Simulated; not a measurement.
# PaGe (ThGe-type): the equilibrium volume

At what volume is PaGe (ThGe-type) free of pressure? The cell was built by placing the elements on the sites of a structure type; the runs don't test whether it is the stable form.

Program: an electronic-structure code. Level of theory: DFT r²SCAN, scalar-relativistic, plane waves, PAW (the target; the first runs use scalar-relativistic PBE). These are calculated values, not measurements.

1 further run of the same task is left out (it didn't finish).

### 1 The starting structure

The structure is cubic, space group Fm-3m (No. 225). The conventional cell has a = 6.279 Å, b = 6.279 Å, c = 6.279 Å, α = 90.00°, β = 90.00°, γ = 90.00°. Around Pa (site symmetry m-3m) lie 6 Ge at 3.14 Å. Ge (site symmetry m-3m) has 6 Pa at 3.14 Å as nearest neighbours.

Coordinates:

```
Pa Ge
1.0
     0.00000    3.13938    3.13938
     3.13938    0.00000    3.13938
     3.13938    3.13938    0.00000
Pa Ge
1 1
Direct
  0.50000 0.50000 0.50000
  0.00000 0.00000 0.00000
```

The moments start at Pa 2.00 μB.

### 2 The first run (PBE, 6×6×6 mesh)

The input, input.yaml:

```yaml
crystal:
  lattice:
    - [0.0, 3.1393818681, 3.1393818681]
    - [3.1393818681, 0.0, 3.1393818681]
    - [3.1393818681, 3.1393818681, 0.0]
  atoms:
    - { symbol: Pa, position: [0.5, 0.5, 0.5], spin: 2.0 }
    - { symbol: Ge, position: [0.0, 0.0, 0.0] }
basis:
  ecutwfc: 420
  ecutrho_ratio: 4
kpoints:
  mp_grid: { grid: [6, 6, 6] }
hamiltonian:
  xc: pbe
scf:
  occupations: { method: gaussian, width: 0.05 }
output:
  forces: true
  stress: true
  eigenvalues: true
  populations: true
magnetization:
  spin_polarized: true
```

Run with:

```bash
dft run input.yaml --threads 2 --pin off --max-ram 3072MiB --backend cpu --events-out ev --progress --plain --runs-dir out
```

The log of the run, shortened:

```text
Warning: RAYON_NUM_THREADS=2 ignored (pool sized by the plan → 2); use --threads N
Pa: projections on atomic orbitals take those of the free atom [Xe 4f14 5d10] 5f2 6s2 6p6 6d1 7s2, of charge +0.00 (hamiltonian.pseudopotentials.projection_atoms); the dataset's partial waves leave at most 6.5e-5 of an orbital's norm unspanned inside its sphere
band count auto-derived: 23 (N_el = 27.0; filled up to band 14; 19 by the electrons, moments and atoms)
[...]
Pseudopotentials: kind: paw
Pseudopotential: Pa, paw, valence charge 13, recommended cutoff 420 eV (normal), Pa.paw
Pseudopotential: Ge, paw, valence charge 14, recommended cutoff 420 eV (normal), Ge.paw
Functional definition: PBE
[...]
Crystal: 2 atoms, lattice volume = 61.882 Å³
Basis set: ecut = 420 eV, 1243 PW (Γ), exchange–correlation on 60×60×60 points (8 copies of the dense FFT grid, shifted against one another)
Bands: 23, of which v1, the nominal top of the filled ones, is band 14 counted from 1 (13 counted from 0)
Symmetry: 48 space group operations
Space group: Fm-3m (ITA 225), of the structure as read, at distance tolerance 4.0e-5 Å
Magnetic group: BNS 225.116 (UNI 1618), of the structure as read, at distance tolerance 4.0e-5 Å
k-points: 16 of 216
[...]
Starting moments: Σ|m| = 2 μB on 1 of 2 sites
[...]
SCF iter   1: F=—  HF=-17943.326663 eV  |F-HF|=—  |Δ(HF+E_count)|=         —  Δρ=3.63e-2 (↑3.63e-2 ↓1.87e-2)  dr2=1.56e0  dr2_m=3.11e-1  M=0.818 μB ∫|m|=0.916 μB  β_m=0.30  ethr=3.10e-3  ⟨swp⟩=5.9  Hψ=2952  notcnv=0
[...]
spin=Collinear: Kerker preconditioning applied to the charge; magnetization (m = ρ↑ − ρ↓) channel mixes plain (no charge-response kernel on spin).
[...]
SCF iter  13: F=-17943.073544 eV  HF=-17943.073544 eV  |F-HF|=2.98e-10  |Δ(HF+E_count)|=   1.46e-9  Δρ=4.22e-7 (↑4.22e-7 ↓4.21e-7)  dr2=1.31e-10  dr2_m=6.85e-11  M=0.676 μB ∫|m|=0.741 μB  ethr=5.70e-11  ⟨swp⟩=1.8  Hψ=2052  notcnv=0
[...]
SCF converged after 13 iterations
Magnetization: 0.6765 μB (13.8382 up, 13.1618 down)
Absolute magnetization: 0.7407 μB (∫|ρ↑−ρ↓|, with the PAW one-centre terms)
Spin contamination: 0.0054 ħ² per cell (⟨S²⟩ above its minimum at these occupations)
Per-site moments (μB) at R_I (Å): [(0.5683027933749636, 1.2949950205912502), (-0.030853638951477462, 1.2949950205912502)]
Free energy (F): -17943.073544 eV
[...]
E sigma→0 (E₀):  -17943.071298 eV
Entropy (-TS):   -0.004491 eV (-2.245 meV/atom)
Fermi energy:    10.483219 eV
[...]
--- Forces (eV/Å), atoms counted from 1 ---
  atom   1  Pa     0.00000000     0.00000000    -0.00000000
  atom   2  Ge    -0.00000000     0.00000000     0.00000000
[...]
--- Stress (GPa, compression-positive) ---
      -13.219463      -0.000000       0.000000
        0.000000     -13.219463      -0.000000
        0.000000      -0.000000     -13.219463
  P = ⅓ Tr σ = -13.2195 GPa (-132.195 kbar)
--- Band table (eV; the first three rows and the last of 32) ---
[... band rows left out ...]
[...]
--- Löwdin populations: 2 sites ---
  site symbol       q [e]    m [muB]
     0     Pa     12.7382     0.7371
     1     Ge     14.2275    -0.0631
  spilling = 0.001270 (of n_electrons = 27.000000)
```

Wall time 5.8 s (2 threads of Arm Neoverse N1, shared host); peak memory 0.39 GiB.

Read off: volume 30.941 Å³/atom, pressure -13.22 GPa, a metal on this mesh, moments in the atoms' spheres Pa 0.57 μB.

### 3 Next volume: 29.394 Å³/atom (PBE, 6×6×6 mesh)

The input, input.yaml:

```yaml
crystal:
  lattice:
    - [0.0, 3.0861617246, 3.0861617246]
    - [3.0861617246, 0.0, 3.0861617246]
    - [3.0861617246, 3.0861617246, 0.0]
  atoms:
    - { symbol: Pa, position: [0.5, 0.5, 0.5], spin: 0.63 }
    - { symbol: Ge, position: [0.0, 0.0, 0.0] }
basis:
  ecutwfc: 420
  ecutrho_ratio: 4
kpoints:
  mp_grid: { grid: [6, 6, 6] }
hamiltonian:
  xc: pbe
scf:
  occupations: { method: gaussian, width: 0.05 }
output:
  forces: true
  stress: true
  eigenvalues: true
  populations: true
magnetization:
  spin_polarized: true
```

Run with:

```bash
dft run input.yaml --threads 2 --pin off --max-ram 3072MiB --backend cpu --events-out ev --progress --plain --runs-dir out
```

The log of the run, shortened:

```text
Warning: where an SCF of this run starts from atoms to list the orders of its open shells, Pa (site 0, from 0) starts with 1.24 μB on its 5f shell, in the place of the 0.63 μB that the deck gives it: an open f shell starts with all that it can hold by Hund's first rule. To start from [...]
Warning: RAYON_NUM_THREADS=2 ignored (pool sized by the plan → 2); use --threads N
Pa: projections on atomic orbitals take those of the free atom [Xe 4f14 5d10] 5f2 6s2 6p6 6d1 7s2, of charge +0.00 (hamiltonian.pseudopotentials.projection_atoms); the dataset's partial waves leave at most 6.5e-5 of an orbital's norm unspanned inside its sphere
band count auto-derived: 23 (N_el = 27.0; filled up to band 14; 18 by the electrons, moments and atoms)
[...]
[... 4 set-up lines as earlier in the session ...]
[...]
Crystal: 2 atoms, lattice volume = 58.788 Å³
[...]
SCF converged after 12 iterations
Magnetization: 0.3369 μB (13.6685 up, 13.3315 down)
Absolute magnetization: 0.3626 μB (∫|ρ↑−ρ↓|, with the PAW one-centre terms)
Spin contamination: 0.0019 ħ² per cell (⟨S²⟩ above its minimum at these occupations)
Per-site moments (μB) at R_I (Å): [(0.28303029128781054, 1.2730417113975), (-0.012319275473450284, 1.2730417113975)]
Free energy (F): -17943.315906 eV
[...]
E sigma→0 (E₀):  -17943.313445 eV
Entropy (-TS):   -0.004921 eV (-2.461 meV/atom)
Fermi energy:    11.160621 eV
[...]
--- Forces (eV/Å), atoms counted from 1 ---
  atom   1  Pa     0.00000000    -0.00000000    -0.00000000
  atom   2  Ge    -0.00000000     0.00000000     0.00000000
[...]
--- Stress (GPa, compression-positive) ---
      -11.698162       0.000000       0.000000
        0.000000     -11.698162       0.000000
       -0.000000      -0.000000     -11.698162
  P = ⅓ Tr σ = -11.6982 GPa (-116.982 kbar)
--- Band table (eV; the first three rows and the last of 32) ---
[... band rows left out ...]
[...]
--- Löwdin populations: 2 sites ---
  site symbol       q [e]    m [muB]
     0     Pa     12.8062     0.3632
     1     Ge     14.1610    -0.0274
  spilling = 0.001215 (of n_electrons = 27.000000)
```

It took 5.3 s on 2 threads of Arm Neoverse N1, shared host; peak memory 0.38 GiB.

Result: volume 29.394 Å³/atom, pressure -11.70 GPa, a metal on this mesh, moments in the atoms' spheres Pa 0.28 μB.

### 4 Volume 27.924 Å³/atom (PBE, 6×6×6 mesh)

The input, input.yaml:

```yaml
crystal:
  lattice:
    - [0.0, 3.0338437917, 3.0338437917]
    - [3.0338437917, 0.0, 3.0338437917]
    - [3.0338437917, 3.0338437917, 0.0]
  atoms:
    - { symbol: Pa, position: [0.5, 0.5, 0.5], spin: 0.31 }
    - { symbol: Ge, position: [0.0, 0.0, 0.0] }
basis:
  ecutwfc: 420
  ecutrho_ratio: 4
kpoints:
  mp_grid: { grid: [6, 6, 6] }
hamiltonian:
  xc: pbe
scf:
  occupations: { method: gaussian, width: 0.05 }
output:
  forces: true
  stress: true
  eigenvalues: true
  populations: true
magnetization:
  spin_polarized: true
```

Run with:

```bash
dft run input.yaml --threads 2 --pin off --max-ram 3072MiB --backend cpu --events-out ev --progress --plain --runs-dir out
```

The log of the run, shortened:

```text
Warning: where an SCF of this run starts from atoms to list the orders of its open shells, Pa (site 0, from 0) starts with 1.24 μB on its 5f shell, in the place of the 0.31 μB that the deck gives it: an open f shell starts with all that it can hold by Hund's first rule. To start from [...]
Warning: RAYON_NUM_THREADS=2 ignored (pool sized by the plan → 2); use --threads N
Pa: projections on atomic orbitals take those of the free atom [Xe 4f14 5d10] 5f2 6s2 6p6 6d1 7s2, of charge +0.00 (hamiltonian.pseudopotentials.projection_atoms); the dataset's partial waves leave at most 6.5e-5 of an orbital's norm unspanned inside its sphere
band count auto-derived: 23 (N_el = 27.0; filled up to band 14; 18 by the electrons, moments and atoms)
[...]
[... 4 set-up lines as earlier in the session ...]
[...]
Crystal: 2 atoms, lattice volume = 55.848 Å³
[...]
SCF converged after 13 iterations
Magnetization: 0.2036 μB (13.6018 up, 13.3982 down)
Absolute magnetization: 0.2155 μB (∫|ρ↑−ρ↓|, with the PAW one-centre terms)
Spin contamination: 0.0008 ħ² per cell (⟨S²⟩ above its minimum at these occupations)
Per-site moments (μB) at R_I (Å): [(0.16463875402104775, 1.25146056407625), (-0.005504025961352168, 1.25146056407625)]
Free energy (F): -17943.507645 eV
[...]
E sigma→0 (E₀):  -17943.505140 eV
Entropy (-TS):   -0.005010 eV (-2.505 meV/atom)
Fermi energy:    11.885706 eV
[...]
--- Forces (eV/Å), atoms counted from 1 ---
  atom   1  Pa     0.00000000    -0.00000000     0.00000000
  atom   2  Ge    -0.00000000     0.00000000     0.00000000
[...]
--- Stress (GPa, compression-positive) ---
       -9.041260       0.000000       0.000000
        0.000000      -9.041260       0.000000
        0.000000       0.000000      -9.041260
  P = ⅓ Tr σ = -9.0413 GPa (-90.413 kbar)
--- Band table (eV; the first three rows and the last of 32) ---
[... band rows left out ...]
[...]
--- Löwdin populations: 2 sites ---
  site symbol       q [e]    m [muB]
     0     Pa     12.8618     0.2171
     1     Ge     14.1065    -0.0141
  spilling = 0.001174 (of n_electrons = 27.000000)
```

It took 5 s on 2 threads of Arm Neoverse N1, shared host; peak memory 0.38 GiB.

This gives: volume 27.924 Å³/atom, pressure -9.04 GPa, no gap, moments in the atoms' spheres Pa 0.16 μB.

### 5 Next volume: 26.528 Å³/atom (PBE, 6×6×6 mesh)

The input, input.yaml:

```yaml
crystal:
  lattice:
    - [0.0, 2.9824127747, 2.9824127747]
    - [2.9824127747, 0.0, 2.9824127747]
    - [2.9824127747, 2.9824127747, 0.0]
  atoms:
    - { symbol: Pa, position: [0.5, 0.5, 0.5], spin: 0.18 }
    - { symbol: Ge, position: [0.0, 0.0, 0.0] }
basis:
  ecutwfc: 420
  ecutrho_ratio: 4
kpoints:
  mp_grid: { grid: [6, 6, 6] }
hamiltonian:
  xc: pbe
scf:
  occupations: { method: gaussian, width: 0.05 }
output:
  forces: true
  stress: true
  eigenvalues: true
  populations: true
magnetization:
  spin_polarized: true
```

Run with:

```bash
dft run input.yaml --threads 2 --pin off --max-ram 3072MiB --backend cpu --events-out ev --progress --plain --runs-dir out
```

The log of the run, shortened:

```text
Warning: where an SCF of this run starts from atoms to list the orders of its open shells, Pa (site 0, from 0) starts with 1.24 μB on its 5f shell, in the place of the 0.18 μB that the deck gives it: an open f shell starts with all that it can hold by Hund's first rule. To start from [...]
Warning: RAYON_NUM_THREADS=2 ignored (pool sized by the plan → 2); use --threads N
Pa: projections on atomic orbitals take those of the free atom [Xe 4f14 5d10] 5f2 6s2 6p6 6d1 7s2, of charge +0.00 (hamiltonian.pseudopotentials.projection_atoms); the dataset's partial waves leave at most 6.5e-5 of an orbital's norm unspanned inside its sphere
band count auto-derived: 23 (N_el = 27.0; filled up to band 14; 18 by the electrons, moments and atoms)
[...]
[... 4 set-up lines as earlier in the session ...]
[...]
Crystal: 2 atoms, lattice volume = 53.056 Å³
Basis set: ecut = 420 eV, 1037 PW (Γ), exchange–correlation on 60×60×60 points (8 copies of the dense FFT grid, shifted against one another)
[...]
WARN: the starting moments were not kept: the SCF closed with an absolute magnetisation of 1.8e-4 μB, where they sum to 0.18 μB in size (1 site). That is at most 0.1 of that sum. Measured as dr2_m measures the in/out step, that magnetisation stands 1.2e-8 eV from none, at or under the [...]
SCF converged after 14 iterations
Magnetization: -0.0002 μB (13.4999 up, 13.5001 down)
Absolute magnetization: 0.0002 μB (∫|ρ↑−ρ↓|, with the PAW one-centre terms)
Spin contamination: 0.0000 ħ² per cell (⟨S²⟩ above its minimum at these occupations)
Per-site moments (μB) at R_I (Å): [(-0.00014211191428501125, 1.23024526956375), (2.067109406915239e-6, 1.23024526956375)]
Free energy (F): -17943.635907 eV
[...]
E sigma→0 (E₀):  -17943.633215 eV
Entropy (-TS):   -0.005385 eV (-2.693 meV/atom)
Fermi energy:    12.636980 eV
[...]
--- Forces (eV/Å), atoms counted from 1 ---
  atom   1  Pa     0.00000000    -0.00000000    -0.00000000
  atom   2  Ge    -0.00000000     0.00000000     0.00000000
[...]
--- Stress (GPa, compression-positive) ---
       -5.478583      -0.000000       0.000000
        0.000000      -5.478583       0.000000
       -0.000000       0.000000      -5.478583
  P = ⅓ Tr σ = -5.4786 GPa (-54.786 kbar)
--- Band table (eV; the first three rows and the last of 32) ---
[... band rows left out ...]
[...]
--- Löwdin populations: 2 sites ---
  site symbol       q [e]    m [muB]
     0     Pa     12.9184    -0.0002
     1     Ge     14.0507     0.0000
  spilling = 0.001144 (of n_electrons = 27.000000)
```

Wall time 5.4 s (2 threads of Arm Neoverse N1, shared host); peak memory 0.38 GiB.

Read off: volume 26.528 Å³/atom, pressure -5.48 GPa, a metal on this mesh, no moment left.

### 6 Next volume: 25.202 Å³/atom (PBE, 6×6×6 mesh)

The input, input.yaml:

```yaml
crystal:
  lattice:
    - [0.0, 2.9318536383, 2.9318536383]
    - [2.9318536383, 0.0, 2.9318536383]
    - [2.9318536383, 2.9318536383, 0.0]
  atoms:
    - { symbol: Pa, position: [0.5, 0.5, 0.5], spin: 0.05 }
    - { symbol: Ge, position: [0.0, 0.0, 0.0] }
basis:
  ecutwfc: 420
  ecutrho_ratio: 4
kpoints:
  mp_grid: { grid: [6, 6, 6] }
hamiltonian:
  xc: pbe
scf:
  occupations: { method: gaussian, width: 0.05 }
output:
  forces: true
  stress: true
  eigenvalues: true
  populations: true
magnetization:
  spin_polarized: true
```

Run with:

```bash
dft run input.yaml --threads 2 --pin off --max-ram 3072MiB --backend cpu --events-out ev --progress --plain --runs-dir out
```

The log of the run, shortened:

```text
Warning: where an SCF of this run starts from atoms to list the orders of its open shells, Pa (site 0, from 0) starts with 1.24 μB on its 5f shell, in the place of the 0.05 μB that the deck gives it: an open f shell starts with all that it can hold by Hund's first rule. To start from [...]
Warning: RAYON_NUM_THREADS=2 ignored (pool sized by the plan → 2); use --threads N
Pa: projections on atomic orbitals take those of the free atom [Xe 4f14 5d10] 5f2 6s2 6p6 6d1 7s2, of charge +0.00 (hamiltonian.pseudopotentials.projection_atoms); the dataset's partial waves leave at most 6.5e-5 of an orbital's norm unspanned inside its sphere
band count auto-derived: 23 (N_el = 27.0; filled up to band 14; 18 by the electrons, moments and atoms)
[...]
[... 4 set-up lines as earlier in the session ...]
[...]
Crystal: 2 atoms, lattice volume = 50.403 Å³
Basis set: ecut = 420 eV, 965 PW (Γ), exchange–correlation on 60×60×60 points (8 copies of the dense FFT grid, shifted against one another)
[...]
WARN: the starting moments were not kept: the SCF closed with an absolute magnetisation of 8.1e-6 μB, where they sum to 0.05 μB in size (1 site). That is at most 0.1 of that sum. Measured as dr2_m measures the in/out step, that magnetisation stands 1.6e-11 eV from none, at or under the [...]
SCF converged after 12 iterations
Magnetization: -0.0000 μB (13.5000 up, 13.5000 down)
Absolute magnetization: 0.0000 μB (∫|ρ↑−ρ↓|, with the PAW one-centre terms)
Spin contamination: 0.0000 ħ² per cell (⟨S²⟩ above its minimum at these occupations)
Per-site moments (μB) at R_I (Å): [(-5.310811156827076e-6, 1.20938962579875), (3.4443438167332007e-7, 1.20938962579875)]
Free energy (F): -17943.690031 eV
[...]
E sigma→0 (E₀):  -17943.687521 eV
Entropy (-TS):   -0.005021 eV (-2.511 meV/atom)
Fermi energy:    13.429055 eV
[...]
--- Forces (eV/Å), atoms counted from 1 ---
  atom   1  Pa     0.00000000    -0.00000000    -0.00000000
  atom   2  Ge    -0.00000000    -0.00000000     0.00000000
[...]
--- Stress (GPa, compression-positive) ---
       -0.833648      -0.000000       0.000000
       -0.000000      -0.833648       0.000000
        0.000000      -0.000000      -0.833648
  P = ⅓ Tr σ = -0.8336 GPa (-8.336 kbar)
--- Band table (eV; the first three rows and the last of 32) ---
[... band rows left out ...]
[...]
--- Löwdin populations: 2 sites ---
  site symbol       q [e]    m [muB]
     0     Pa     12.9765    -0.0000
     1     Ge     13.9930     0.0000
  spilling = 0.001130 (of n_electrons = 27.000000)
```

Wall time 4.6 s (2 threads of Arm Neoverse N1, shared host); peak memory 0.38 GiB.

This gives: volume 25.202 Å³/atom, pressure -0.83 GPa, no gap, no moment left.

### 7 Stepping to 24.999 Å³/atom (PBE, 6×6×6 mesh)

Changes to input.yaml since step 6:

```diff
@@ -2,5 +2,5 @@
   lattice:
-    - [0.0, 2.9318536383, 2.9318536383]
-    - [2.9318536383, 0.0, 2.9318536383]
-    - [2.9318536383, 2.9318536383, 0.0]
+    - [0.0, 2.9239753685, 2.9239753685]
+    - [2.9239753685, 0.0, 2.9239753685]
+    - [2.9239753685, 2.9239753685, 0.0]
   atoms:
```

Run with:

```bash
dft run input.yaml --threads 2 --pin off --max-ram 3072MiB --backend cpu --events-out ev --progress --plain --runs-dir out
```

The log of the run, shortened:

```text
Warning: where an SCF of this run starts from atoms to list the orders of its open shells, Pa (site 0, from 0) starts with 1.24 μB on its 5f shell, in the place of the 0.05 μB that the deck gives it: an open f shell starts with all that it can hold by Hund's first rule. To start from [...]
Warning: RAYON_NUM_THREADS=2 ignored (pool sized by the plan → 2); use --threads N
Pa: projections on atomic orbitals take those of the free atom [Xe 4f14 5d10] 5f2 6s2 6p6 6d1 7s2, of charge +0.00 (hamiltonian.pseudopotentials.projection_atoms); the dataset's partial waves leave at most 6.5e-5 of an orbital's norm unspanned inside its sphere
band count auto-derived: 23 (N_el = 27.0; filled up to band 14; 18 by the electrons, moments and atoms)
[...]
[... 4 set-up lines as earlier in the session ...]
[...]
Crystal: 2 atoms, lattice volume = 49.998 Å³
Basis set: ecut = 420 eV, 941 PW (Γ), exchange–correlation on 60×60×60 points (8 copies of the dense FFT grid, shifted against one another)
[...]
WARN: the starting moments were not kept: the SCF closed with an absolute magnetisation of 7.0e-6 μB, where they sum to 0.05 μB in size (1 site). That is at most 0.1 of that sum. Measured as dr2_m measures the in/out step, that magnetisation stands 1.3e-11 eV from none, at or under the [...]
SCF converged after 12 iterations
Magnetization: -0.0000 μB (13.5000 up, 13.5000 down)
Absolute magnetization: 0.0000 μB (∫|ρ↑−ρ↓|, with the PAW one-centre terms)
Spin contamination: 0.0000 ħ² per cell (⟨S²⟩ above its minimum at these occupations)
Per-site moments (μB) at R_I (Å): [(-4.718322584049894e-6, 1.20613983950625), (2.56348900316632e-7, 1.20613983950625)]
Free energy (F): -17943.691110 eV
[...]
E sigma→0 (E₀):  -17943.688619 eV
Entropy (-TS):   -0.004983 eV (-2.491 meV/atom)
Fermi energy:    13.557189 eV
[...]
--- Forces (eV/Å), atoms counted from 1 ---
  atom   1  Pa     0.00000000    -0.00000000    -0.00000000
  atom   2  Ge    -0.00000000     0.00000000     0.00000000
[...]
--- Stress (GPa, compression-positive) ---
        0.002792       0.000000       0.000000
        0.000000       0.002792       0.000000
        0.000000       0.000000       0.002792
  P = ⅓ Tr σ = 0.0028 GPa (0.028 kbar)
--- Band table (eV; the first three rows and the last of 32) ---
[... band rows left out ...]
[...]
--- Löwdin populations: 2 sites ---
  site symbol       q [e]    m [muB]
     0     Pa     12.9859    -0.0000
     1     Ge     13.9837     0.0000
  spilling = 0.001129 (of n_electrons = 27.000000)
```

It took 4.7 s on 2 threads of Arm Neoverse N1, shared host; peak memory 0.37 GiB.

Result: volume 24.999 Å³/atom, pressure 0.00 GPa, metallic, no moment left.

(Part 1 of 2 ends here.)
